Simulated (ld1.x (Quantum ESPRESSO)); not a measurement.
**Pseudopotential generation for Ag: TM, LDA (PZ)**

Aim: build the potential from the settings below, then test how well it stands in for the atom: other configurations, scattering, ghost states and the plane-wave cutoff that it needs.

Program: ld1.x (Quantum ESPRESSO) 7.5. Reference atom: LDA (PZ), scalar-relativistic, spherical and spin-unpolarised. All values are calculated.

### 1 The atom and the settings

The settings as typed:

| Quantity | Value |
| --- | --- |
| element | silver (Ag, Z = 47) |
| type | norm-conserving Troullier–Martins (Kleinman–Bylander form) |
| frozen core | [Ar] 3d10 4s2 |
| valence charge | 17 |
| reference configuration | 4p6 4d10 5s0 5p0 (charge +1) |
| partial waves | 5s (bound, empty): rc 1.80 bohr; 4p (bound): rc 1.25 bohr; 4f channel at -0.1 Ry: rc 1.40 bohr; 4d (bound): rc 1.35 bohr |
| local potential | the d channel |
| core correction | not asked for |

The outer shells as boxes (Hund's rule for the drawing; the calculation is spin-unpolarised):

```
[Ar] core
3d [↑↓][↑↓][↑↓][↑↓][↑↓]
4s [↑↓]
4p [↑↓][↑↓][↑↓]
4d [↑↓][↑↓][↑↓][↑↓][↑↓]
5s [  ]
5p [  ][  ][  ]
```

An earlier all-electron run gives the scale for the radii.

All-electron outer shells of the reference configuration (LDA (PZ), scalar-relativistic, ld1.x):

| shell | level (eV) | outermost node (bohr) | outermost maximum (bohr) |
| --- | --- | --- | --- |
| 3d | -367.08 | – | 0.27 |
| 4s | -103.37 | 0.44 | 0.82 |
| 4p | -66.98 | 0.44 | 0.87 |
| 4d | -15.92 | 0.43 | 1.04 |
| 5s | -11.63 | 1.11 | 2.34 |
| 5p | -6.42 | 1.24 | 3.00 |

### 2 Generation

File Ag.in:

```
 &input
   title='Ag', zed=47., rel=1, dft='PZ', iswitch=3,
   config='[Kr] 4d10 4f-2 5s0 5p0',
   nld=4, rlderiv=1.95, eminld=-7.0, emaxld=5.0, deld=0.02
 /
 &inputp
   pseudotype=2, tm=.true., lloc=2,
   nlcc=.false.,
   file_pseudopw='Ag.UPF', file_wfcaegen='ae.wfc', file_wfcncgen='nc.wfc', file_beta='beta', file_chi='chi'
 /
4
5S  1  0   0.00   0.00  1.80  1.80  0.0
4P  2  1   6.00   0.00  1.25  1.25  0.0
4F  4  3  -2.00  -0.10  1.40  1.40  0.0
4D  3  2  10.00   0.00  1.35  1.35  0.0
 &test
   configts(1)='4p6 4d10 5s0 5p0'
 /
```

On the command line:

```console
$ ld1.x < Ag.in > Ag.out
```

The output, Ag.out (without the banner and most projector matrices):

```text
     Program LD1 v.7.5
     --------------------------- All-electron run ----------------------------

     Ag
     scalar relativistic calculation

     atomic number is 47.00
     dft =PZ   lsd =0 sic =0 latt =0  beta=0.20 tr2=1.0E-14
     Exchange-correlation= PZ
                           (   1   1   0   0   0   0   0)
     mesh =1237 r(mesh) =  99.46963 a.u. xmin = -7.00 dx = 0.01250
     1 Ry =  13.60569312 eV, c = 137.03599908

     n l     nl                  e(Ry)          e(Ha)          e(eV)
     1 0     1S 1( 2.00)     -1860.0498      -930.0249    -25307.2662
     2 0     2S 1( 2.00)      -274.4437      -137.2218     -3733.9965
     2 1     2P 1( 6.00)      -246.3931      -123.1966     -3352.3495
     3 0     3S 1( 2.00)       -50.7703       -25.3851      -690.7650
     3 1     3P 1( 6.00)       -41.5566       -20.7783      -565.4068
     4 0     4S 1( 2.00)        -7.5973        -3.7986      -103.3660
     4 1     4P 1( 6.00)        -4.9233        -2.4617       -66.9851
     3 2     3D 1(10.00)       -26.9797       -13.4899      -367.0781
     4 2     4D 1(10.00)        -1.1700        -0.5850       -15.9192
     5 0     5S 1( 0.00)        -0.8545        -0.4272       -11.6260
     5 1     5P 1( 0.00)        -0.4718        -0.2359        -6.4194

     final scf error:  6.2E-15 reached in  29 iterations

     Etot =  -10621.669280 Ry,   -5310.834640 Ha, -144515.172680 eV

     Ekin =   11031.893078 Ry,    5515.946539 Ha,  150096.551782 eV
     Encl =  -25656.735184 Ry,  -12828.367592 Ha, -349077.665455 eV
     Eh   =    4291.055310 Ry,    2145.527655 Ha,   58382.781727 eV
     Exc  =    -287.882484 Ry,    -143.941242 Ha,   -3916.840734 eV

     normalization and overlap integrals

     s(1S/1S) =  1.000000  <r> =   0.0311  <r2> =    0.0013  r(max) =   0.0202
     s(2S/2S) =  1.000000  <r> =   0.1351  <r2> =    0.0215  r(max) =   0.1136
     s(2P/2P) =  1.000000  <r> =   0.1177  <r2> =    0.0169  r(max) =   0.0907
     s(3S/3S) =  1.000000  <r> =   0.3692  <r2> =    0.1559  r(max) =   0.3328
     s(3P/3P) =  1.000000  <r> =   0.3681  <r2> =    0.1574  r(max) =   0.3246
     s(4S/4S) =  1.000000  <r> =   0.9117  <r2> =    0.9431  r(max) =   0.8186
     s(4P/4P) =  1.000000  <r> =   1.0009  <r2> =    1.1507  r(max) =   0.8714
     s(3D/3D) =  1.000000  <r> =   0.3461  <r2> =    0.1427  r(max) =   0.2725
     s(4D/4D) =  1.000000  <r> =   1.3893  <r2> =    2.3654  r(max) =   1.0381
     s(5S/5S) =  1.000000  <r> =   2.7763  <r2> =    8.7683  r(max) =   2.3393
     s(5P/5P) =  1.000000  <r> =   3.6083  <r2> =   14.9605  r(max) =   3.0037

     ------------------------ End of All-electron run ------------------------

     --------------------- Generating NC pseudopotential ---------------------

      Generating local pot.: lloc=2, matching radius rcloc =   1.3500

      Wfc   5S  rcut= 1.822  Using Troullier-Martins method

      Wfc   4P  rcut= 1.252  Using Troullier-Martins method

      Wfc   4F  rcut= 1.384  Using Troullier-Martins method

     ------------------- End of pseudopotential generation -------------------

     [... the all-electron block is printed once more ...]


     Computing logarithmic derivative in   1.95155
     Computing logarithmic derivative in   1.95155
     Computing the partial wave expansion
     R is outside the sphere for l=    0 j= 0.00
     R is outside the sphere for l=    1 j= 0.00
       no projector for channel:   2
     R is outside the sphere for l=    3 j= 0.00

     ---------------------- Testing the pseudopotential ----------------------

     Ag
     scalar relativistic calculation

     atomic number is 47.00   valence charge is 17.00
     dft =PZ   lsd =0 sic =0 latt =0  beta=0.20 tr2=1.0E-14
     mesh =1237 r(mesh) =  99.46963 xmin = -7.00 dx = 0.01250

     n l     nl             e AE (Ry)        e PS (Ry)    De AE-PS (Ry)
     2 1     4P   1( 6.00)       -4.92331       -4.92335        0.00004
     3 2     4D   1(10.00)       -1.17004       -1.17004        0.00000
     1 0     5S   1( 0.00)       -0.85449       -0.85449       -0.00000
     3 1     5P   1( 0.00)       -0.47182       -0.47330        0.00148

     eps = 2.8E-15  iter = 17

     Etot =  -10621.669280 Ry,   -5310.834640 Ha, -144515.172680 eV
     Etotps =  -221.613340 Ry,    -110.806670 Ha,   -3015.203091 eV

     Ekin =     101.274928 Ry,      50.637464 Ha,    1377.915592 eV
     Encl =    -497.178522 Ry,    -248.589261 Ha,   -6764.458394 eV
     Ehrt =     187.420028 Ry,      93.710014 Ha,    2549.979384 eV
     Ecxc =     -22.483216 Ry,     -11.241608 Ha,    -305.899737 eV
     Epseu=       9.353442 Ry,       4.676721 Ha,     127.260064 eV

     ---------------------- End of pseudopotential test ----------------------
```

It took 1.5 s on 1 thread, shared host. (Generation and the later configuration tests together.)

All-electron and pseudo partial waves u(r) = r·R(r), from the program's wave files:

```
r (bohr)    5s AE   5s PS    4p AE   4p PS
   0.090  -0.1320  0.0268   0.3531  0.0246
   0.180   0.0685  0.0529  -0.3158  0.0968
   0.270   0.1988  0.0775  -0.6224  0.2118
   0.360   0.1193  0.1000  -0.4070  0.3616
   0.450  -0.0461  0.1198   0.0331  0.5346
   0.540  -0.1957  0.1370   0.4726  0.7150
   0.630  -0.2861  0.1517   0.8099  0.8830
   0.720  -0.3114  0.1645   1.0217  1.0172
   0.810  -0.2829  0.1767   1.1225  1.1002
   0.900  -0.2167  0.1897   1.1390  1.1238
   0.990  -0.1280  0.2050   1.0984  1.0929
   1.080  -0.0287  0.2244   1.0232  1.0223
   1.170   0.0727  0.2497   0.9300  0.9299
   1.260   0.1705  0.2823   0.8302  0.8302
   1.350   0.2613  0.3230   0.7312  0.7312
   1.440   0.3432  0.3713   0.6375  0.6375
   1.530   0.4153  0.4248   0.5513  0.5513
   1.620   0.4774  0.4793   0.4738  0.4738
   1.710   0.5298  0.5299   0.4050  0.4050
   1.800   0.5730  0.5730   0.3448  0.3448
   1.890   0.6077  0.6077   0.2926  0.2926
   1.980   0.6345  0.6345   0.2475  0.2475
   2.070   0.6543  0.6543   0.2089  0.2089
   2.160   0.6677  0.6677   0.1759  0.1759
   2.250   0.6756  0.6756   0.1479  0.1479
   2.340   0.6785  0.6785   0.1241  0.1241
```

### 3 Configuration tests

File Ag.test.in:

```
 &input
   title='Ag', zed=47., rel=1, dft='PZ', iswitch=2,
   config='[Kr] 4d10 4f-2 5s0 5p0'
 /
 &test
   file_pseudo='Ag.UPF', nconf=10,
   configts(1)='4p6 4d10 5s0 5p0',
   configts(2)='4p6 4d10 5s1 5p0',
   configts(3)='4p6 4d9 5s0 5p0',
   configts(4)='4p6 4d8 5s0 5p0',
   configts(5)='4p6 4d9 5s2 5p0',
   configts(6)='4p6 4d9 5s1 5p0',
   configts(7)='4p6 4d10 5s0.5 5p0',
   configts(8)='4p6 4d10 5s0 5p1',
   configts(9)='4p6 4d10 5s1 5p0', lsdts(9)=1,
   configts(10)='4p6 4d9 5s0 5p0', lsdts(10)=1
 /
```

On the command line:

```console
$ ld1.x < Ag.test.in > Ag.test.out
```

Ag.test.out, the pseudopotential blocks:

```text
     ---------------------- Testing the pseudopotential ----------------------

     Ag
     scalar relativistic calculation

     atomic number is 47.00   valence charge is 17.00
     dft =PZ   lsd =0 sic =0 latt =0  beta=0.20 tr2=1.0E-14
     mesh =1237 r(mesh) =  99.46963 xmin = -7.00 dx = 0.01250

     n l     nl             e AE (Ry)        e PS (Ry)    De AE-PS (Ry)
     2 1     4P   1( 6.00)       -4.92331       -4.92335        0.00004
     3 2     4D   1(10.00)       -1.17004       -1.17004        0.00000
     1 0     5S   1( 0.00)       -0.85449       -0.85449       -0.00000
     3 1     5P   1( 0.00)       -0.47182       -0.47330        0.00148

     eps = 4.1E-16  iter = 14

     Etot =  -10621.669280 Ry,   -5310.834640 Ha, -144515.172680 eV
     Etotps =  -221.613341 Ry,    -110.806671 Ha,   -3015.203116 eV

     Ekin =     101.274926 Ry,      50.637463 Ha,    1377.915569 eV
     Encl =    -497.178522 Ry,    -248.589261 Ha,   -6764.458401 eV
     Ehrt =     187.420028 Ry,      93.710014 Ha,    2549.979390 eV
     Ecxc =     -22.483216 Ry,     -11.241608 Ha,    -305.899737 eV
     Epseu=       9.353442 Ry,       4.676721 Ha,     127.260063 eV

     ---------------------- End of pseudopotential test ----------------------

     ---------------------- Testing the pseudopotential ----------------------

     Ag
     [...]
     n l     nl             e AE (Ry)        e PS (Ry)    De AE-PS (Ry)
     2 1     4P   1( 6.00)       -4.31196       -4.31482        0.00286
     3 2     4D   1(10.00)       -0.56314       -0.56417        0.00104
     1 0     5S   1( 1.00)       -0.34689       -0.34652       -0.00037
     3 1     5P   1( 0.00)       -0.06218       -0.06284        0.00066

     eps = 4.0E-15  iter = 14

     Etot =  -10622.264787 Ry,   -5311.132394 Ha, -144523.274964 eV
     Etotps =  -222.208689 Ry,    -111.104345 Ha,   -3023.303237 eV
     dEtot_ae =      -0.595507 Ry
     dEtot_ps =      -0.595348 Ry,   Delta E=      -0.000159 Ry

     [...]
     ---------------------- End of pseudopotential test ----------------------

     ---------------------- Testing the pseudopotential ----------------------

     Ag
     [...]
     n l     nl             e AE (Ry)        e PS (Ry)    De AE-PS (Ry)
     2 1     4P   1( 6.00)       -5.96095       -5.96177        0.00082
     3 2     4D   1( 9.00)       -2.14230       -2.14247        0.00017
     1 0     5S   1( 0.00)       -1.55325       -1.55276       -0.00049
     3 1     5P   1( 0.00)       -1.06460       -1.06764        0.00305

     eps = 3.8E-15  iter = 11

     Etot =  -10620.024170 Ry,   -5310.012085 Ha, -144492.789810 eV
     Etotps =  -219.968021 Ry,    -109.984010 Ha,   -2992.817386 eV
     dEtot_ae =       1.645111 Ry
     dEtot_ps =       1.645321 Ry,   Delta E=      -0.000210 Ry

     [...]
     ---------------------- End of pseudopotential test ----------------------

     ---------------------- Testing the pseudopotential ----------------------

     Ag
     [...]
     n l     nl             e AE (Ry)        e PS (Ry)    De AE-PS (Ry)
     2 1     4P   1( 6.00)       -7.12369       -7.12596        0.00227
     3 2     4D   1( 8.00)       -3.23155       -3.23220        0.00065
     1 0     5S   1( 0.00)       -2.33385       -2.33553        0.00167
     3 1     5P   1( 0.00)       -1.75179       -1.75721        0.00542  !

     eps = 3.7E-16  iter = 13

     Etot =  -10617.346336 Ry,   -5308.673168 Ha, -144456.356023 eV
     Etotps =  -217.289488 Ry,    -108.644744 Ha,   -2956.374095 eV
     dEtot_ae =       4.322944 Ry
     dEtot_ps =       4.323853 Ry,   Delta E=      -0.000909 Ry

     [...]
     ---------------------- End of pseudopotential test ----------------------

     ---------------------- Testing the pseudopotential ----------------------

     Ag
     [...]
     n l     nl             e AE (Ry)        e PS (Ry)    De AE-PS (Ry)
     2 1     4P   1( 6.00)       -4.59955       -4.60692        0.00737  !
     3 2     4D   1( 9.00)       -0.79894       -0.80188        0.00293
     1 0     5S   1( 2.00)       -0.42930       -0.42780       -0.00150
     3 1     5P   1( 0.00)       -0.10106       -0.10240        0.00133

     eps = 3.5E-15  iter = 12

     Etot =  -10621.973687 Ry,   -5310.986843 Ha, -144519.314345 eV
     Etotps =  -221.914767 Ry,    -110.957383 Ha,   -3019.304218 eV
     dEtot_ae =      -0.304407 Ry
     dEtot_ps =      -0.301425 Ry,   Delta E=      -0.002981 Ry

     [...]
     ---------------------- End of pseudopotential test ----------------------

     ---------------------- Testing the pseudopotential ----------------------

     Ag
     [...]
     n l     nl             e AE (Ry)        e PS (Ry)    De AE-PS (Ry)
     2 1     4P   1( 6.00)       -5.23812       -5.24197        0.00385
     3 2     4D   1( 9.00)       -1.43114       -1.43217        0.00103
     1 0     5S   1( 1.00)       -0.96659       -0.96478       -0.00181
     3 1     5P   1( 0.00)       -0.55415       -0.55600        0.00185

     eps = 1.5E-15  iter = 16

     Etot =  -10621.281484 Ry,   -5310.640742 Ha, -144509.896446 eV
     Etotps =  -221.224180 Ry,    -110.612090 Ha,   -3009.908302 eV
     dEtot_ae =       0.387796 Ry
     dEtot_ps =       0.389162 Ry,   Delta E=      -0.001366 Ry

     [...]
     ---------------------- End of pseudopotential test ----------------------

     ---------------------- Testing the pseudopotential ----------------------

     Ag
     [...]
     n l     nl             e AE (Ry)        e PS (Ry)    De AE-PS (Ry)
     2 1     4P   1( 6.00)       -4.60496       -4.60650        0.00154
     3 2     4D   1(10.00)       -0.85461       -0.85511        0.00050
     1 0     5S   1( 0.50)       -0.59305       -0.59275       -0.00031
     3 1     5P   1( 0.00)       -0.25696       -0.25798        0.00101

     eps = 9.3E-15  iter = 15

     Etot =  -10622.030652 Ry,   -5311.015326 Ha, -144520.089397 eV
     Etotps =  -221.974682 Ry,    -110.987341 Ha,   -3020.119407 eV
     dEtot_ae =      -0.361372 Ry
     dEtot_ps =      -0.361341 Ry,   Delta E=      -0.000031 Ry

     [...]
     ---------------------- End of pseudopotential test ----------------------

     ---------------------- Testing the pseudopotential ----------------------

     Ag
     [...]
     n l     nl             e AE (Ry)        e PS (Ry)    De AE-PS (Ry)
     2 1     4P   1( 6.00)       -4.45744       -4.45636       -0.00108
     3 2     4D   1(10.00)       -0.70502       -0.70397       -0.00106
     1 0     5S   1( 0.00)       -0.44523       -0.44441       -0.00081
     3 1     5P   1( 1.00)       -0.13645       -0.13672        0.00027

     eps = 8.1E-15  iter = 14

     Etot =  -10621.969258 Ry,   -5310.984629 Ha, -144519.254088 eV
     Etotps =  -221.914149 Ry,    -110.957074 Ha,   -3019.295809 eV
     dEtot_ae =      -0.299978 Ry
     dEtot_ps =      -0.300807 Ry,   Delta E=       0.000829 Ry

     [...]
     ---------------------- End of pseudopotential test ----------------------

     ---------------------- Testing the pseudopotential ----------------------

     Ag
     [...]
     n l     nl             e AE (Ry)        e PS (Ry)    De AE-PS (Ry)
     2 1     4P   1( 3.00)       -4.30992       -4.31244        0.00252
     3 2     4D   1( 5.00)       -0.56657       -0.56768        0.00111
     1 0     5S   1( 1.00)       -0.36526       -0.36499       -0.00027
     3 1     5P   1( 0.00)       -0.07487       -0.07559        0.00071
     2 1     4P   2( 3.00)       -4.30803       -4.31129        0.00326
     3 2     4D   2( 5.00)       -0.55376       -0.55475        0.00099
     1 0     5S   2( 0.00)       -0.32040       -0.31989       -0.00051
     3 1     5P   2( 0.00)       -0.04264       -0.04317        0.00053

     eps = 7.6E-15  iter = 15

     Etot =  -10622.275730 Ry,   -5311.137865 Ha, -144523.423845 eV
     Etotps =  -222.219694 Ry,    -111.109847 Ha,   -3023.452960 eV
     dEtot_ae =      -0.606449 Ry
     dEtot_ps =      -0.606352 Ry,   Delta E=      -0.000097 Ry

     [...]
     ---------------------- End of pseudopotential test ----------------------

     ---------------------- Testing the pseudopotential ----------------------

     Ag
     [...]
     n l     nl             e AE (Ry)        e PS (Ry)    De AE-PS (Ry)
     2 1     4P   1( 3.00)       -5.98530       -5.99225        0.00696  !
     3 2     4D   1( 5.00)       -2.16493       -2.16886        0.00392
     1 0     5S   1( 0.00)       -1.56297       -1.56300        0.00004
     3 1     5P   1( 0.00)       -1.07095       -1.07428        0.00333
     2 1     4P   2( 3.00)       -5.93434       -5.92813       -0.00621  !
     3 2     4D   2( 4.00)       -2.11768       -2.11350       -0.00418
     1 0     5S   2( 0.00)       -1.54267       -1.54158       -0.00109
     3 1     5P   2( 0.00)       -1.05766       -1.06036        0.00270

     eps = 9.3E-15  iter = 16

     Etot =  -10620.035976 Ry,   -5310.017988 Ha, -144492.950448 eV
     Etotps =  -219.981855 Ry,    -109.990927 Ha,   -2993.005607 eV
     dEtot_ae =       1.633304 Ry
     dEtot_ps =       1.631487 Ry,   Delta E=       0.001817 Ry

     [...]
     ---------------------- End of pseudopotential test ----------------------
```

Energies count from the reference configuration 4p6 4d10 5s0 5p0; the error is all-electron less pseudo. Spin-polarised rows fill open shells by Hund's rule and count from the unpolarised reference.

```tsv
valence configuration	charge	ΔE all-electron (eV)	error AE − PS (meV)
4p6 4d10 5s1 5p0	0	-8.102	-2.2
4p6 4d9 5s0 5p0	+2	22.383	-2.9
4p6 4d8 5s0 5p0	+3	58.817	-12
4p6 4d9 5s2 5p0	0	-4.142	-41
4p6 4d9 5s1 5p0	+1	5.276	-19
4p6 4d10 5s0.5 5p0	+0.5	-4.917	-0.4
4p6 4d10 5s0 5p1	0	-4.081	+11
4p6 4d10 5s1 5p0 (spin-polarised)	0	-8.251	-1.3
4p6 4d9 5s0 5p0 (spin-polarised)	+2	22.222	+25
```

### 4 Does it scatter like the atom?

Taken from the files of the generation run. The phase is arctan(r·u′/u) with u = r·R, unwrapped, with energies in Ry. A pole is an energy at which the radial function vanishes at the test radius. The pseudo phase is shifted by a multiple of π to meet the all-electron one at the reference energy. Levels narrower than the energy grid can be missing from the poles. The last column is the largest difference on the grid between −1 and +1 Ry.

| channel | radius (bohr) | reference (Ry) | poles AE | poles PS | window around the reference with phases within 0.05 rad (Ry) | largest difference near zero (rad) |
| --- | --- | --- | --- | --- | --- | --- |
| s | 1.95 | -0.85 | none | 3.02 | -6.7 to 0.1 | 0.104 |
| p | 1.95 | -4.92 | -4.64 | -4.64 | below 1.5 | 0.022 |
| d | 1.95 | -1.17 | -0.26 | -0.26 | the whole range | 0.000 |
| f | 1.95 | -0.10 | 4.50 | 4.58 | the whole range | 0.000 |

Phases (rad) along the scan:

```
E (Ry)    s AE    s PS    f AE    f PS
 -7.00   1.431   1.361   1.392   1.392
 -6.48   1.388   1.348   1.386   1.386
 -5.96   1.362   1.334   1.380   1.380
 -5.44   1.341   1.318   1.373   1.373
 -4.92   1.319   1.300   1.364   1.364
 -4.40   1.296   1.279   1.355   1.355
 -3.88   1.268   1.254   1.345   1.345
 -3.36   1.234   1.221   1.333   1.333
 -2.84   1.190   1.179   1.318   1.319
 -2.32   1.131   1.123   1.301   1.302
 -1.80   1.046   1.041   1.281   1.281
 -1.28   0.915   0.913   1.254   1.254
 -0.76   0.694   0.694   1.220   1.220
 -0.24   0.302   0.287   1.173   1.173
  0.28  -0.268  -0.336   1.103   1.103
  0.80  -0.759  -0.862   0.990   0.991
  1.32  -1.049  -1.162   0.777   0.778
  1.84  -1.215  -1.335   0.300   0.306
  2.36  -1.319  -1.452  -0.528  -0.516
  2.88  -1.389  -1.546  -1.086  -1.075
  3.40  -1.440  -1.639  -1.338  -1.329
  3.92  -1.479  -1.758  -1.473  -1.464
  4.44  -1.510  -1.975  -1.562  -1.551
  4.96  -1.537  -2.611  -1.632  -1.618
```

### 5 Plane-wave convergence, by spherical Bessel functions

This step uses the generator's waves and projectors in a separate script. Basis: spherical Bessel functions vanishing at 20 bohr, q² up to the cutoff; potential fixed at the reference.

All-electron valence levels (Ry): 5s -0.8545, 4p -4.9233, 5p -0.4718, 4d -1.1700. The lowest levels of each channel (Ry) by cutoff; the last column sums, over occupied levels, occupation times the distance from the level at 400 Ry. A positive value at high cutoff is not a bound level.

```
cutoff (Ry)     s #1     s #2     p #1     p #2     f #1     d #1  Σ f·Δε (mRy)
          8  -1.3837  -0.6173  -2.9889  -0.3374  -0.0455  -0.2910       20396.7
         15  -5.5487  -0.8341  -4.4157  -0.4297  -0.0455  -0.4880        9866.3
         25  -8.1699  -0.8523  -4.8644  -0.4677  -0.0455  -0.8182        3872.2
         40  -8.7786  -0.8536  -4.8938  -0.4723  -0.0455  -1.0954         923.0
         60  -8.8296  -0.8541  -4.9132  -0.4728  -0.0455  -1.1640         121.2
         90  -8.8339  -0.8544  -4.9224  -0.4732  -0.0455  -1.1699           6.6
        120  -8.8363  -0.8545  -4.9229  -0.4733  -0.0455  -1.1700           3.5
        140  -8.8364  -0.8545  -4.9232  -0.4733  -0.0455  -1.1700           0.9
        180  -8.8364  -0.8545  -4.9233  -0.4733  -0.0455  -1.1700           0.1
        400  -8.8364  -0.8545  -4.9233  -0.4733  -0.0455  -1.1700           0.0
```

The sum stays within 10 mRy from 90 Ry and within 1 mRy from 140 Ry. The sum leaves out empty levels, which can need more. Ghost test: ghost state, bound below the all-electron valence or empty levels of the same l: s at -120.2 eV.

### 6 What came out

| quantity | value |
| --- | --- |
| cutoffs for 10 and 1 mRy, occupied levels | 90 Ry and 140 Ry |
| bound ghosts | s at -120.23 eV |
| largest test error (AE − PS), unpolarised tests | -41 meV, for 4p6 4d9 5s2 5p0 |
| largest phase difference near zero energy, channels read | 0.104 rad |

What this shows: It has a bound ghost (s), a state that the atom doesn't have, and that rules the file out. By total energies transferability is fair: the largest error is 41 meV on 4.1 eV, for 4p6 4d9 5s2 5p0. By its cutoff, 90 Ry for the looser tolerance, it is hard. Near zero energy the largest phase difference among the channels read is 0.10 rad, in the s channel.
